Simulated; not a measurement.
# NbSi2N4: from a guess to a relaxed structure, part 2 of 2

Where does this trial cell of NbSi2N4 go when cell and atoms are let free?

DFT PBE, scalar-relativistic, plane waves, PAW. The steps go on from the part before.

### 4 Final relaxation

The end of the coarse run is made exact in the group found at a tolerance of 0.06 Å and reduced to its primitive cell.

File input.yaml:

```yaml
crystal:
  lattice:
    - [2.840625428, 0.0, 0.0]
    - [0.0, 2.840625428, 0.0]
    - [0.0, 0.0, 8.9604196544]
  atoms:
    - { symbol: Nb, position: [0.0, 0.0, 0.0] }
    - { symbol: Si, position: [0.5, 0.5, 0.6829658725] }
    - { symbol: Si, position: [0.5, 0.5, 0.3170341275] }
    - { symbol: "N", position: [0.0, 0.0, 0.7456388745] }
    - { symbol: "N", position: [0.0, 0.0, 0.2543611255] }
    - { symbol: "N", position: [0.5, 0.5, 0.0] }
    - { symbol: "N", position: [0.5, 0.5, 0.5], spin: 0.22 }
basis:
  ecutwfc: 420
kpoints:
  mp_grid: { grid: [14, 14, 4] }
hamiltonian:
  xc: pbe
scf:
  occupations: { method: gaussian, width: 0.1 }
output:
  forces: true
  stress: true
  eigenvalues: true
  populations: true
  write_density: true
  write_potential: true
  elf: true
  volumetric_format: npy
magnetization:
  spin_polarized: true
relax:
  adjacent_minimum: "off"
  f_tol: 0.01
  max_steps: 80
  cell: { stress_tol: 0.05 }
```

Launch:

```sh
dft run input.yaml --threads 1 --pin off --max-ram 2048MiB --backend cpu --events-out ev --progress --plain --runs-dir out
```

What it wrote, cut to the lines that bear on the results:

```text
Warning: RAYON_NUM_THREADS=1 ignored (pool sized by the plan → 1); use --threads N
[...]
Pseudopotentials: kind: paw
Pseudopotential: Nb, paw, valence charge 13, recommended cutoff 420 eV (normal), Nb.paw
Pseudopotential: Si, paw, valence charge 4, recommended cutoff 420 eV (normal), Si.paw
Pseudopotential: N, paw, valence charge 5, recommended cutoff 420 eV (normal), N.paw
Functional definition: PBE
[...]
Crystal: 7 atoms, lattice volume = 72.303 Å³
Basis set: ecut = 420 eV, 1441 PW (Γ), exchange–correlation on 40×40×120 points (8 copies of the dense FFT grid, shifted against one another)
Bands: 28, of which v1, the nominal top of the filled ones, is band 21 counted from 1 (20 counted from 0)
Symmetry: 16 space group operations
Space group: P4/mmm (ITA 123), of the structure as read, at distance tolerance 4.2e-5 Å
[...]
    - [6.566072848097674e-34, 2.8459237796887673, -1.1942044992477646e-33]
    - [-2.677013912124608e-32, -3.7669779904654783e-33, 8.934988674529931]
  atoms:
    - { symbol: Nb, position: [1.3453585685582348e-33, -4.018028627939046e-35, 3.457115416792556e-21] }
    - { symbol: Si, position: [0.5, 0.5, 0.6832107920705132] }
    - { symbol: Si, position: [0.5, 0.5, 0.31678920792948695] }
    - { symbol: N, position: [4.343027365358975e-34, -3.7002184539777816e-35, 0.7461356460099327] }
    - { symbol: N, position: [-1.6674818805947043e-33, -3.1024326505744677e-36, 0.25386435399006724] }
    - { symbol: N, position: [0.5, 0.5, 3.457115416792556e-21] }
    - { symbol: N, position: [0.5, 0.5, 0.5] }
--- Löwdin populations: 7 sites ---
  site symbol       q [e]    m [muB]
     0     Nb     12.0922    -0.0013
     1     Si      2.7848    -0.0083
     2     Si      2.7848    -0.0083
     3      N      5.8022     0.0077
     4      N      5.8022     0.0077
     5      N      5.5736    -0.0003
     6      N      5.7971     0.3569
  spilling = 0.008858 (of n_electrons = 41.000000)
```

Run time: 2.8 min. Hardware: 1 thread of Arm Neoverse V1, shared host; peak memory 0.6 GiB.

Relaxation path:

| step | energy from step 1 (eV/cell) | largest force component (eV/Å) | pressure (GPa) | volume (Å³) |
| --- | --- | --- | --- | --- |
| 1 | 0.0000 | 0.0402 | 0.29 | 72.30 |
| 2 | -0.0013 | 0.0676 | 0.17 | 72.28 |
| 3 | -0.0014 | 0.0260 | -0.03 | 72.37 |
| 4 | -0.0014 | 0.0015 | 0.02 | 72.37 |
| 5 | -0.0016 | 0.0017 | 0.02 | 72.37 |

Step 1 is the start. Step 5 repeats the geometry before it on a plane-wave basis chosen anew for that cell, so its energy need not be comparable with the rows above.

|  | before | after | change |
| --- | --- | --- | --- |
| a (Å) | 2.841 | 2.846 | +0.2 % |
| b (Å) | 2.841 | 2.846 | +0.2 % |
| c (Å) | 8.960 | 8.935 | -0.3 % |
| volume (Å³/atom) | 10.33 | 10.34 | +0.1 % |
| shortest distance (Å) | 1.639 | 1.637 | -0.2 % |
| space group (0.01 Å) | P4/mmm | P4/mmm | same |

The run keeps the 16 symmetry operations of the start, so it could not have lowered the symmetry.

Per atom:

```
atom  moment in the atom's sphere (μB)  Löwdin electrons
 Nb1                              0.00             12.09
 Si2                              0.00              2.78
 Si3                              0.00              2.78
  N4                              0.01              5.80
  N5                              0.01              5.80
  N6                              0.00              5.57
  N7                              0.23              5.80
```

The Löwdin counts miss 0.36 of the 41 electrons, which the atomic orbitals do not span, so they are no charges.

Density in a lattice plane of the grid's cell (edges 2.85 and 8.93 Å, at 0.500 of the third edge), which holds Si and N.

Ten even steps from ' ' (0.10 e/Å³) to '@' (3.74 e/Å³):
```
    ..==**==..  
        ..      
                
                
                
                
                
      ..::..    
    ..++##++..  
    ::##@@##::  
    ..++##++..  
      ..::..    
                
                
                
                
                
        ..      
    ..==**==..  
  ..--%%@@%%--..
```
Columns run along the first of these edges and rows up along the second, over one cell in 8 and 20 even steps from the bottom left corner. Atoms in the plane (fractional): Si at (0.50, 0.68), Si at (0.50, 0.32), N at (0.50, 0.00), N at (0.50, 0.50).

ELF in the same plane.

Values, 12 rows by 6 columns:
```
0.17 0.35 0.68 0.73 0.68 0.35
0.06 0.08 0.14 0.17 0.14 0.08
0.13 0.30 0.47 0.35 0.47 0.30
0.17 0.29 0.14 0.23 0.14 0.29
0.07 0.41 0.82 0.86 0.82 0.41
0.07 0.62 0.75 0.12 0.75 0.62
0.07 0.41 0.82 0.86 0.82 0.41
0.17 0.29 0.14 0.23 0.14 0.29
0.13 0.30 0.47 0.35 0.47 0.30
0.06 0.08 0.14 0.17 0.14 0.08
0.17 0.35 0.68 0.73 0.68 0.35
0.17 0.56 0.78 0.10 0.78 0.56
```
Columns run along the first of these edges and rows up along the second, over one cell in 6 and 12 even steps from the bottom left corner. Atoms in the plane (fractional): Si at (0.50, 0.68), Si at (0.50, 0.32), N at (0.50, 0.00), N at (0.50, 0.50).

Both are smooth fields of the valence electrons: close to the nuclei they are not physical.

Spin density (up less down) in a lattice plane of the grid's cell (edges 2.85 and 8.93 Å, at 0.500 of the third edge), which holds Si and N.

Values in e/Å³, 12 rows by 6 columns:
```
0.00 0.00 0.00 0.00 0.00 0.00
0.00 0.00 0.00 0.00 0.00 0.00
0.00 0.00 0.00 0.00 0.00 0.00
0.00 0.00 0.00 0.00 0.00 0.00
0.00 0.01 0.02 0.00 0.02 0.01
0.00 0.03 0.23 0.25 0.23 0.03
0.00 0.01 0.02 0.00 0.02 0.01
0.00 0.00 0.00 0.00 0.00 0.00
0.00 0.00 0.00 0.00 0.00 0.00
0.00 0.00 0.00 0.00 0.00 0.00
0.00 0.00 0.00 0.00 0.00 0.00
0.00 0.00 0.00 0.00 0.00 0.00
```
Columns run along the first of these edges and rows up along the second, over one cell in 6 and 12 even steps from the bottom left corner. Atoms in the plane (fractional): Si at (0.50, 0.68), Si at (0.50, 0.32), N at (0.50, 0.00), N at (0.50, 0.50).


### 5 Variant: structure, dispersion d3bj, lower_state_search off

File input.yaml:

```yaml
crystal:
  lattice:
    - [2.8459237797, 0.0, 0.0]
    - [0.0, 2.8459237797, 0.0]
    - [0.0, 0.0, 8.9349886745]
  atoms:
    - { symbol: Nb, position: [0.0, 0.0, 0.0], spin: 3.0 }
    - { symbol: Si, position: [0.5, 0.5, 0.6832107921], spin: 3.0 }
    - { symbol: Si, position: [0.5, 0.5, 0.3167892079], spin: 3.0 }
    - { symbol: "N", position: [0.0, 0.0, 0.746135646], spin: 1.0 }
    - { symbol: "N", position: [0.0, 0.0, 0.253864354], spin: 1.0 }
    - { symbol: "N", position: [0.5, 0.5, 0.0], spin: 2.0 }
    - { symbol: "N", position: [0.5, 0.5, 0.5], spin: 0.22 }
basis:
  ecutwfc: 420
kpoints:
  mp_grid: { grid: [14, 14, 4] }
hamiltonian:
  xc: pbe
  dispersion: d3bj
scf:
  occupations: { method: gaussian, width: 0.1 }
  lower_state_search: "off"
output:
  forces: true
  eigenvalues: true
  stress: true
magnetization:
  spin_polarized: true
```

Launch:

```sh
dft run input.yaml --threads 1 --pin off --max-ram 2048MiB --backend cpu --events-out ev --progress --plain --runs-dir out
```

What it wrote, cut to the lines that bear on the results:

```text
Warning: RAYON_NUM_THREADS=1 ignored (pool sized by the plan → 1); use --threads N
[...]
Pseudopotentials: kind: paw
Pseudopotential: Nb, paw, valence charge 13, recommended cutoff 420 eV (normal), Nb.paw
Pseudopotential: Si, paw, valence charge 4, recommended cutoff 420 eV (normal), Si.paw
Pseudopotential: N, paw, valence charge 5, recommended cutoff 420 eV (normal), N.paw
Functional definition: PBE
[...]
Crystal: 7 atoms, lattice volume = 72.367 Å³
Basis set: ecut = 420 eV, 1441 PW (Γ), exchange–correlation on 40×40×120 points (8 copies of the dense FFT grid, shifted against one another)
Bands: 35, of which v1, the nominal top of the filled ones, is band 21 counted from 1 (20 counted from 0)
Symmetry: 16 space group operations
Space group: P4/mmm (ITA 123), of the structure as read, at distance tolerance 4.2e-5 Å
[...]
Magnetization: 0.3546 μB (20.6773 up, 20.3227 down)
Absolute magnetization: 0.3805 μB (∫|ρ↑−ρ↓|, with the PAW one-centre terms)
Spin contamination: 0.0105 ħ² per cell (⟨S²⟩ above its minimum at these occupations)
[...]
Free energy (F): -7363.465184 eV
[...]
E sigma→0 (E₀):  -7363.461110 eV
Entropy (-TS):   -0.008147 eV (-1.164 meV/atom)
Fermi energy:    12.209380 eV
[...]
--- Forces (eV/Å), atoms counted from 1 ---
  atom   1  Nb    -0.00000000     0.00000000     0.00000000
  atom   2  Si     0.00000000     0.00000000    -0.00221777
  atom   3  Si     0.00000000     0.00000000     0.00221777
  atom   4  N      0.00000000     0.00000000     0.01071938
  atom   5  N      0.00000000     0.00000000    -0.01071938
  atom   6  N      0.00000000    -0.00000000     0.00000000
  atom   7  N      0.00000000     0.00000000     0.00000000
[...]
--- Stress (GPa, compression-positive) ---
       -5.077772       0.000000       0.000000
        0.000000      -5.077772       0.000000
        0.000000       0.000000      -4.955723
  P = ⅓ Tr σ = -5.0371 GPa (-50.371 kbar)
--- Band table (eV; the first three rows and the last of 216) ---
[...]
```

Wall time 47 s (1 thread of Arm Neoverse V1, shared host); peak memory 0.61 GiB.

```
    run     ending                                     energy change  pressure (GPa)  gap (eV)  abs. moment (μB)  force (eV/Å)  cycles     time
 step 4  converged                                                 0             0.0      0.00              0.38          0.00       -  2.8 min
variant  converged  -321.0 meV/atom (offset of the dispersion model)            -5.0      0.00              0.38          0.01      18     47 s
```


### 6 What came out

What follows sums up all 2 parts. Changes of volume or cell count from the first structure of part 1.

| quantity | value |
| --- | --- |
| symmetry at the end (tolerance 0.05 Å) | space group P4/mmm (No. 123) |
| conventional cell | a = 2.846 Å, b = 2.846 Å, c = 8.935 Å, α = 90.00°, β = 90.00°, γ = 90.00° |
| volume | 10.34 Å³/atom |
| energy over the elements (uncorrected; H, N, O, F and Cl as molecules) | -0.18 eV/atom |
| gap on the mesh | none (metal) |
| total moment | 0.35 μB/cell |

What this shows: The space group P4/mmm (No. 123) is kept, and the volume per atom grows by 0.7 % from the first guess. A negative formation energy is needed for stability but isn't enough; other structures and compounds were not set against it here. No finished test with a distortion of lower symmetry is shown, so the end may be a saddle point. An odd count of electrons in a cell without spin polarisation forces a partly filled band, so those cells are metals by count; spin or a larger cell could change that. Other magnetic orders were not searched.
